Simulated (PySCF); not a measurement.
# CH9GeN3: runs on many settings, part 2 of 2

PySCF 2.14.0. Atoms count from 0. The steps go on from the part before.

**5. Indirect couplings: PBE0/6-31G in acetonitrile**

The job: settings as JSON, then the geometry in Å.

```
{"job": {"kind": "j", "xc": "PBE0", "basis": "6-31G", "solvent": "acetonitrile"}, "charge": 0, "multiplicity": 1}
C     -1.878784    -0.218983    -0.175557
N     -1.066721    -0.180675     1.025459
Ge     0.734889     0.125741     0.964234
N      1.135897     1.418475    -0.260790
N      1.696669    -1.289888     0.373048
H     -2.780538    -0.810645     0.001075
H     -2.178881     0.774500    -0.527656
H     -1.302944    -0.694082    -0.968127
H     -1.560125     0.279099     1.776586
H      1.136455     0.351080     2.403592
H      0.751661     2.337323    -0.092911
H      2.120608     1.517806    -0.459995
H      1.504848    -2.171912     0.825007
H      1.686289    -1.438312    -0.626105
```

With the program's defaults for keys left out, this is: PBE0/6-31G indirect spin-spin coupling, non-relativistic, IEF-PCM acetonitrile.

What it wrote:

```text
coarse grid: 50208 points
cycle   1  E = -2283.8176913481  dE = -1.902e-01  |g| = 6.114e-01  |ddm| = 3.405e+00
cycle   2  E = -2283.7606913600  dE =  5.700e-02  |g| = 7.981e-01  |ddm| = 1.245e+00
cycle   3  E = -2283.9028675758  dE = -1.422e-01  |g| = 2.817e-02  |ddm| = 7.082e-01
cycle   4  E = -2283.9029782891  dE = -1.107e-04  |g| = 1.645e-02  |ddm| = 3.534e-02
cycle   5  E = -2283.9030383397  dE = -6.005e-05  |g| = 2.681e-03  |ddm| = 1.375e-02
cycle   6  E = -2283.9030394283  dE = -1.089e-06  |g| = 1.616e-03  |ddm| = 3.780e-03
final grid: 105576 points
cycle   7  E = -2283.9030636666  dE =  6.951e-07  |g| = 2.422e-03  |ddm| = 3.657e-03
cycle   8  E = -2283.9030618419  dE =  1.825e-06  |g| = 3.738e-03  |ddm| = 5.384e-03
cycle   9  E = -2283.9030649818  dE = -3.140e-06  |g| = 1.418e-04  |ddm| = 3.267e-03
cycle  10  E = -2283.9030649853  dE = -3.527e-09  |g| = 8.687e-06  |ddm| = 9.445e-05
cycle  11  E = -2283.9030649853  dE = -3.638e-12  |g| = 5.771e-06  |ddm| = 1.586e-05
converged SCF energy = -2283.9030649853

Indirect spin-spin couplings (Hz)
  i      j    bonds     total        FC       PSO       DSO        SD
  0 C    1 N    1     -9.288    -8.424    -0.228    -0.122    -0.515
  0 C    3 N    3     -0.335    -0.317    -0.018    -0.001     0.001
  0 C    4 N    3      0.202     0.182    -0.008     0.021     0.007
  0 C    5 H    1    148.449   146.800     0.796     0.853         -
  0 C    6 H    1    146.634   144.940     0.796     0.898         -
  0 C    7 H    1    144.176   142.429     0.774     0.972         -
  0 C    8 H    2     -1.627    -1.700     0.299    -0.226         -
  0 C    9 H    3      3.638     4.265     0.116    -0.742         -
  0 C   11 H    4     -0.353    -0.062     0.110    -0.402         -
  1 N    3 N    2      1.402     1.382    -0.019    -0.017     0.056
  1 N    4 N    2      0.763     0.709     0.001    -0.020     0.073
  1 N    5 H    2     -1.303    -1.037    -0.259    -0.016     0.008
  1 N    6 H    2      0.861     1.036    -0.191    -0.009     0.025
  1 N    7 H    2      0.083     0.404    -0.231    -0.069    -0.021
  1 N    8 H    1    -72.634   -69.364    -2.396    -0.653    -0.221
  1 N    9 H    2    -13.239   -13.517     0.072     0.183     0.023
  1 N   10 H    3      0.340     0.288     0.015     0.071    -0.034
  1 N   11 H    3     -1.283    -1.581    -0.028     0.337    -0.011
  1 N   12 H    3      0.640     0.692    -0.065     0.045    -0.032
  1 N   13 H    3      1.067     0.962    -0.038     0.132     0.011
  3 N    4 N    2      3.615     3.737    -0.107    -0.011    -0.005
  3 N    6 H    4     -0.392    -0.312    -0.015    -0.074     0.010
  3 N    7 H    4     -0.184    -0.107    -0.011    -0.061    -0.005
  3 N    8 H    3      0.656     0.534    -0.077     0.194     0.005
  3 N    9 H    2     -0.688    -1.091    -0.012     0.394     0.020
  3 N   10 H    1    -68.971   -65.745    -2.444    -0.544    -0.238
  3 N   11 H    1    -67.242   -63.994    -2.459    -0.552    -0.237
  3 N   12 H    3     -3.523    -3.801    -0.048     0.329    -0.003
  3 N   13 H    3      0.133     0.143     0.003    -0.041     0.027
  4 N    6 H    4     -0.165    -0.291    -0.028     0.153     0.002
  4 N    8 H    3     -0.617    -0.903    -0.028     0.327    -0.013
  4 N    9 H    2    -11.847   -12.115     0.009     0.240     0.018
  4 N   10 H    3     -3.947    -4.215    -0.057     0.329    -0.004
  4 N   11 H    3      0.149     0.178    -0.019    -0.024     0.014
  4 N   12 H    1    -69.079   -65.799    -2.493    -0.554    -0.233
  4 N   13 H    1    -68.038   -64.761    -2.486    -0.563    -0.228
  5 H    6 H    2    -15.479   -14.350     1.036    -2.165         -
  5 H    7 H    2    -19.886   -18.808     0.941    -2.019         -
  5 H    8 H    3      2.037     2.230     0.197    -0.389         -
  5 H   10 H    5     -0.774    -0.049     0.396    -1.121         -
  5 H   11 H    5     -1.213     0.025     0.516    -1.753         -
  5 H   12 H    5     -0.349     0.003     0.137    -0.489         -
  5 H   13 H    5     -0.415     0.003     0.192    -0.610         -
  6 H    7 H    2    -18.679   -17.804     0.912    -1.787         -
  6 H    8 H    3      1.986     2.128     0.123    -0.265         -
  6 H    9 H    4     -2.539    -0.715     0.420    -2.244         -
  6 H   10 H    5      0.635    -0.047    -0.300     0.982         -
  6 H   11 H    5     -0.931    -0.045     0.315    -1.201         -
  6 H   12 H    5     -1.054    -0.010     0.408    -1.452         -
  6 H   13 H    5     -0.325     0.148     0.177    -0.650         -
  7 H    8 H    3     12.831    14.875     1.145    -3.189         -
  7 H    9 H    4     -2.921    -0.116     0.543    -3.347         -
  7 H   10 H    5     -0.347     0.001     0.126    -0.475         -
  7 H   11 H    5     -0.732     0.015     0.226    -0.973         -
  7 H   13 H    5      1.256     0.052    -0.573     1.777         -
  8 H    9 H    3     -0.265    -0.514    -0.211     0.461         -
  8 H   10 H    4     -0.345     0.033     0.049    -0.427         -
  8 H   11 H    4     -2.488    -0.345     0.604    -2.748         -
  8 H   12 H    4     -1.678    -0.355     0.407    -1.729         -
  8 H   13 H    4     -2.432    -0.348     0.612    -2.697         -
  9 H   10 H    3     -3.193    -1.649     0.229    -1.774         -
  9 H   11 H    3     -3.680    -1.872     0.293    -2.101         -
  9 H   12 H    3     -1.743    -0.826     0.114    -1.031         -
  9 H   13 H    3      5.579     9.302     0.789    -4.511         -
 10 H   11 H    2    -12.769   -11.515     2.004    -3.258         -
 10 H   12 H    4      0.471     2.970     0.712    -3.211         -
 10 H   13 H    4     -1.828    -0.216     0.496    -2.109         -
 11 H   12 H    4     -1.897    -0.209     0.523    -2.211         -
 11 H   13 H    4      0.552     0.044    -0.159     0.667         -
 12 H   13 H    2    -12.911   -11.723     1.991    -3.179         -
```

Wall time 15 s (1 thread of Intel Xeon Platinum 8259CL at 2.50GHz, shared host).

The basis is not made for couplings: without tight functions at the nuclei these values are rough.

In short: J(C0,H5) 146.4 Hz, J(N1,H8) -72.6 Hz, J(N3,H10) -68.3 Hz (means over like pairs).

**6. Shielding tensors: PBE0/pcSseg-1**

Settings changed since step 5:

```diff
@@ -1,2 +1,2 @@
-{"job": {"kind": "j", "xc": "PBE0", "basis": "6-31G", "solvent": "acetonitrile"}, "charge": 0, "multiplicity": 1}
+{"job": {"kind": "nmr", "xc": "PBE0", "basis": "pcSseg-1", "pop": true, "grid": 1, "scf": {"damp": 0.1}}, "charge": 0, "multiplicity": 1}
 C     -1.878784    -0.218983    -0.175557
```

Level: GIAO PBE0/pcSseg-1 NMR shielding, non-relativistic, gas phase.

What it wrote:

```text
damping 0.10 in the first 6 cycles
final grid: 50208 points
cycle   1  E = -2283.9395925935  dE = -3.054e-01  |g| = 1.049e+00  |ddm| = 3.366e+00
cycle   2  E = -2283.9103212604  dE =  2.927e-02  |g| = 1.024e+00  |ddm| = 1.145e+00
cycle   3  E = -2283.8619185185  dE =  4.840e-02  |g| = 1.179e+00  |ddm| = 1.255e+00
cycle   4  E = -2283.7833692119  dE =  7.855e-02  |g| = 1.300e+00  |ddm| = 1.501e+00
cycle   5  E = -2283.6935442427  dE =  8.982e-02  |g| = 1.549e+00  |ddm| = 1.700e+00
cycle   6  E = -2283.2845085484  dE =  4.090e-01  |g| = 2.063e+00  |ddm| = 2.412e+00
cycle   7  E = -2282.6220570373  dE =  6.625e-01  |g| = 3.068e+00  |ddm| = 3.041e+00
cycle   8  E = -2284.0572508694  dE = -1.435e+00  |g| = 1.721e-01  |ddm| = 1.465e+00
cycle   9  E = -2284.0635514793  dE = -6.301e-03  |g| = 6.257e-02  |ddm| = 1.901e-01
cycle  10  E = -2284.0643339807  dE = -7.825e-04  |g| = 1.911e-02  |ddm| = 5.687e-02
cycle  11  E = -2284.0644058996  dE = -7.192e-05  |g| = 5.119e-03  |ddm| = 1.720e-02
cycle  12  E = -2284.0644109164  dE = -5.017e-06  |g| = 1.391e-03  |ddm| = 4.575e-03
cycle  13  E = -2284.0644113946  dE = -4.782e-07  |g| = 1.855e-04  |ddm| = 1.194e-03
cycle  14  E = -2284.0644114029  dE = -8.341e-09  |g| = 8.197e-05  |ddm| = 2.533e-04
cycle  15  E = -2284.0644114042  dE = -1.227e-09  |g| = 3.288e-05  |ddm| = 7.961e-05
cycle  16  E = -2284.0644114044  dE = -2.306e-10  |g| = 5.439e-06  |ddm| = 2.824e-05
converged SCF energy = -2284.0644114044

GIAO shielding tensors (ppm)
atom      isotropic    diamagn.    paramagn.     s11        s22        s33       span
  0 C      155.098     244.530     -89.432    129.980    150.741    184.573     54.594
  1 N      233.411     324.564     -91.152    203.879    234.922    261.432     57.553
  2 Ge    1304.498    2755.750   -1451.252   1197.095   1337.642   1378.756    181.661
  3 N      257.559     318.465     -60.906    214.487    271.013    287.177     72.689
  4 N      254.288     321.853     -67.565    213.501    259.993    289.370     75.869
  5 H       28.891      28.547       0.344     23.439     26.515     36.721     13.282
  6 H       28.843      30.091      -1.248     23.091     26.984     36.453     13.363
  7 H       28.894      31.227      -2.333     24.287     27.695     34.701     10.414
  8 H       31.611      33.282      -1.671     22.545     29.690     42.597     20.052
  9 H       26.557      28.626      -2.069     19.940     20.704     39.026     19.085
 10 H       32.001      31.817       0.184     23.949     27.302     44.753     20.803
 11 H       31.682      30.889       0.793     23.090     27.872     44.084     20.995
 12 H       31.976      31.815       0.162     24.006     26.620     45.302     21.296
 13 H       31.203      33.564      -2.361     23.844     27.424     42.341     18.496
```

It took 18 s on 1 thread of Intel Xeon Platinum 8259CL at 2.50GHz, shared host; peak memory 0.76 GiB.

This run: δ C0 31.8, N1 34.3, N3 11.8, Ge2 26, H9 5.16, H5 2.84 ppm (means over like atoms).

**7. Comparing the runs: spin-spin couplings**

Couplings (Hz), each a mean over the pairs like the one named, with basis size and wall time:

| run | C0–H5 | N1–H8 | N3–H10 | H5–H6 | N1–H9 | C0–N1 | H10–H11 | functions | time |
| --- | --- | --- | --- | --- | --- | --- | --- | --- | --- |
| PBE/aug-cc-pVDZ | 143.0 | -77.9 | -75.3 | -10.5 | -11.2 | -14.2 | -8.4 | 209 | 60 s |
| PBE0/6-31G in acetonitrile | 146.4 | -72.6 | -68.3 | -18.0 | -13.2 | -9.3 | -12.8 | 81 | 15 s |

**8. Outcome**

The summary covers parts 1 to 2.

```
                                                               quantity                                           value
                                 13C shifts against TMS (PBE0/pcSseg-1)                                        31.8 ppm
 1H shifts against TMS (PBE0/pcSseg-1, means over atoms taken as alike)                      5.16, 2.84, 0.11, 0.00 ppm
15N shifts against NH3 (PBE0/pcSseg-1, means over atoms taken as alike)                                  34.3, 11.8 ppm
                              73Ge shifts against GeMe4 (PBE0/pcSseg-1)                                          26 ppm
                                        lowest singlet (PBE0/def2-SVPD)                     5.75 eV (216 nm), f = 0.013
                               brightest single state of those computed                     state 5, 6.67 eV, f = 0.075
                                                         lowest triplet                                         5.54 eV
                        largest coupling of the table (PBE/aug-cc-pVDZ)  1J(C,H) C0–H5, 143.0 Hz (mean over like pairs)
                                range of J(C0,H5), mean over like pairs                               143.0 to 146.4 Hz
```

In words: Single values in the summary come from the first sound run of each kind (PBE0/pcSseg-1; PBE0/def2-SVPD; PBE/aug-cc-pVDZ), which need not be the best level. At PBE0/pcSseg-1: Shielding is most anisotropic at Ge2 (span 182 ppm, paramagnetic term -1451 ppm). The first singlet state (HOMO→LUMO 0.93) lies at 5.75 eV and is weak; of the 6 states computed, the strongest absorption comes from state 5 at 6.67 eV. The lowest triplet lies 0.21 eV below the lowest singlet (triplets in Tamm-Dancoff, singlets in full TDDFT). At PBE0/def2-SVPD, states above −ε(HOMO) (6.56 eV) lie where TDDFT describes them poorly and they hang on the basis; the brightest is among them. Of the pairs tabulated at PBE/aug-cc-pVDZ, C0–H5 (mean over like pairs) couples most strongly (143.0 Hz; Fermi contact 141.6 Hz). Couplings across rotatable bonds belong to this one conformer; where others are populated, the observed values are averages. The coupling C0–H5, as a mean over pairs of its kind, runs from 143.0 Hz (PBE/aug-cc-pVDZ) to 146.4 Hz (PBE0/6-31G in acetonitrile). Spin-orbit coupling is left out, which matters for shieldings and couplings at and beside the heavy atoms. Couplings from bases without tight functions are rough.
